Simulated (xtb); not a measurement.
# CuAsH4O (Cu(AsH3)(OH)): GFN1-xTB

Aim: the vertical singlet–triplet gap of CuAsH4O (Cu(AsH3)(OH)) at GFN1-xTB, from 2 runs. 

The results are computed with xtb 6.7.1.

11 further runs of the same task are left out: 11 set aside as unsound or not needed.

## Step 1: Starting point

CuAsH4O has 7 atoms, charge 0, and is taken as a singlet. As SMILES, `[OH][Cu]<-[AsH3]`. The shape comes from GFN2-xTB, which is rough for such elements, and wasn't checked as a minimum. This is one conformer, not always the lowest.

Bond lengths: Cu1–As2 2.241 Å, Cu1–O6 1.744 Å, As2–H3 1.485 Å, As2–H4 1.485 Å, As2–H5 1.481 Å, O6–H7 0.956 Å. Angles: As2–Cu1–O6 175.7°, Cu1–As2–H3 122.5°, Cu1–As2–H4 123.5°, Cu1–As2–H5 123.1°, Cu1–O6–H7 114.4°, H3–As2–H4 92.9°, H3–As2–H5 93.2°, H4–As2–H5 93.3°.

## Step 2: Energy and gradient at GFN1-xTB

Input file input.inp:

```
$chrg 0
$spin 0
$end
```

Input file start.xyz:

```xyz
7
AsCuH4O
Cu    -0.03142000     0.05595000    -1.06630000
As    -0.06767000     0.08451000     1.17467000
H      1.16612000    -0.02341000     1.99342000
H     -0.79103000    -0.91950000     1.99520000
H     -0.58790000     1.22663000     1.96093000
O     -0.05846000     0.15295000    -2.80742000
H      0.37037000    -0.57713000    -3.25049000
```

The run is started by

```sh
xtb start.xyz --json --grad --gfn 1 -I input.inp > xtb.out 2> xtb.err
```

Standard output:

```text
* xtb version 6.7.1
[...]
          :  # basis functions                  32          :
[...]
          :  # electrons                        26          :
[...]
          :  Hamiltonian                  GFN1-xTB          :
[...]
          :  net charge                          0          :
          :  unpaired electrons                  0          :
[...]
   *** convergence criteria satisfied after 11 iterations ***
[...]
         ::                     SUMMARY                     ::
         :::::::::::::::::::::::::::::::::::::::::::::::::::::
         :: total energy             -13.718863670333 Eh    ::
         :: gradient norm              0.030070094222 Eh/a0 ::
         :: HOMO-LUMO gap              3.280979909720 eV    ::
         ::.................................................::
         :: SCC energy               -13.765432658690 Eh    ::
         :: -> electrostatic           0.077751853886 Eh    ::
         :: repulsion energy           0.048357898010 Eh    ::
         :: dispersion energy         -0.001788909653 Eh    ::
         :: halogen bond corr.         0.000000000000 Eh    ::
         :: add. restraining           0.000000000000 Eh    ::
         :: total charge               0.000000000000 e     ::
         :::::::::::::::::::::::::::::::::::::::::::::::::::::
[...]
        13        2.0000           -0.3764715             -10.2443 (HOMO)
        14                         -0.2558977              -6.9633 (LUMO)
[...]
     #   Z sym  total        # sym  WBO       # sym  WBO       # sym  WBO
 ---------------------------------------------------------------------------
     1  29 Cu   1.789 --     6 O    1.033     2 As   0.600
     2  33 As   3.444 --     3 H    0.937     5 H    0.937     4 H    0.936
                             1 Cu   0.600
     3   1 H    0.998 --     2 As   0.937
     4   1 H    0.998 --     2 As   0.936
     5   1 H    0.997 --     2 As   0.937
     6   8 O    1.950 --     1 Cu   1.033     7 H    0.872
     7   1 H    0.906 --     6 O    0.872
 ---------------------------------------------------------------------------
[...]
          | TOTAL ENERGY              -13.718863670333 Eh   |
          | GRADIENT NORM               0.030070094222 Eh/α |
          | HOMO-LUMO GAP               3.280979909720 eV   |
           -------------------------------------------------
[...]
```

Standard error:

```text
normal termination of xtb
```

It took 0.025 s on 1 thread of Intel Xeon 6975P-C (Granite Rapids), shared host.

## Step 3: The triplet

Input file geom.xyz:

```xyz
7
Cu(AsH3)(OH)
Cu    -0.03142     0.05595    -1.06630
As    -0.06767     0.08451     1.17467
H      1.16612    -0.02341     1.99342
H     -0.79103    -0.91950     1.99520
H     -0.58790     1.22663     1.96093
O     -0.05846     0.15295    -2.80742
H      0.37037    -0.57713    -3.25049
```

The run is started by

```sh
xtb --grad --json --gfn1 --uhf 2 -- geom.xyz > geom.out 2> xtb.err
```

Standard output:

```text
* xtb version 6.7.1
[...]
[WARNING] Please study the warnings concerning your input carefully
-1- prog_main_parseArguments: The use of '--gfn1' is discouraged, please use '--gfn 1' next time
########################################################################
[...]
          :  # basis functions                  32          :
[...]
          :  # electrons                        26          :
[...]
          :  Hamiltonian                  GFN1-xTB          :
[...]
          :  net charge                          0          :
          :  unpaired electrons                  2          :
[...]
   *** convergence criteria satisfied after 14 iterations ***
[...]
         ::                     SUMMARY                     ::
         :::::::::::::::::::::::::::::::::::::::::::::::::::::
         :: total energy             -13.565787597667 Eh    ::
         :: gradient norm              0.040358356047 Eh/a0 ::
         :: HOMO-LUMO gap              0.095386366443 eV    ::
         ::.................................................::
         :: SCC energy               -13.612356586025 Eh    ::
         :: -> electrostatic           0.065015678335 Eh    ::
         :: repulsion energy           0.048357898010 Eh    ::
         :: dispersion energy         -0.001788909653 Eh    ::
         :: halogen bond corr.         0.000000000000 Eh    ::
         :: add. restraining           0.000000000000 Eh    ::
         :: total charge               0.000000000000 e     ::
         :::::::::::::::::::::::::::::::::::::::::::::::::::::
[...]
        14        0.8635           -0.2181694              -5.9367 (HOMO)
        15        0.1365           -0.2146640              -5.8413 (LUMO)
[...]
     #   Z sym  total        # sym  WBO       # sym  WBO       # sym  WBO
 ---------------------------------------------------------------------------
     1  29 Cu   2.259 --     6 O    1.060     2 As   1.025
     2  33 As   3.765 --     1 Cu   1.025     4 H    0.911     3 H    0.908
                             5 H    0.896
     3   1 H    0.982 --     2 As   0.908
     4   1 H    0.982 --     2 As   0.911
     5   1 H    0.977 --     2 As   0.896
     6   8 O    1.955 --     1 Cu   1.060     7 H    0.871
     7   1 H    0.920 --     6 O    0.871
 ---------------------------------------------------------------------------
[...]
          | TOTAL ENERGY              -13.565787597667 Eh   |
          | GRADIENT NORM               0.040358356047 Eh/α |
          | HOMO-LUMO GAP               0.095386366443 eV   |
           -------------------------------------------------
[...]
```

Standard error:

```text
normal termination of xtb
```

Wall time 0.025 s (1 thread of Intel Xeon 6975P-C (Granite Rapids), shared host).

## Step 4: Outcome

Level: GFN1-xTB.

```
                                        quantity         value
                           singlet: total energy  -13.71886 Eh
                          singlet: dipole moment        6.13 D
                            singlet: HOMO energy     -10.24 eV
                            singlet: LUMO energy      -6.96 eV
                          singlet: HOMO–LUMO gap       3.28 eV
                      singlet: dispersion energy  -4.70 kJ/mol
               singlet: largest force on an atom    0.991 eV/Å
                           triplet: total energy  -13.56579 Eh
                          triplet: dipole moment        2.16 D
            triplet: HOMO energy (partly filled)      -5.94 eV
                            triplet: LUMO energy      -5.84 eV
                      triplet: dispersion energy  -4.70 kJ/mol
               triplet: largest force on an atom    1.381 eV/Å
vertical energy of the triplet above the singlet      4.165 eV
```

What this shows: The method runs without spin polarisation, so open shells lack the exchange term that lowers high spin: such gaps come out too high and can have the wrong sign. The largest force (singlet) is 0.99 eV/Å: the shape isn't a stationary point for this species at this level. At this shape the triplet lies 4.17 eV (96 kcal/mol) above the singlet. Mulliken charges (triplet) run from -0.68 on O6 to +0.45 on Cu1.
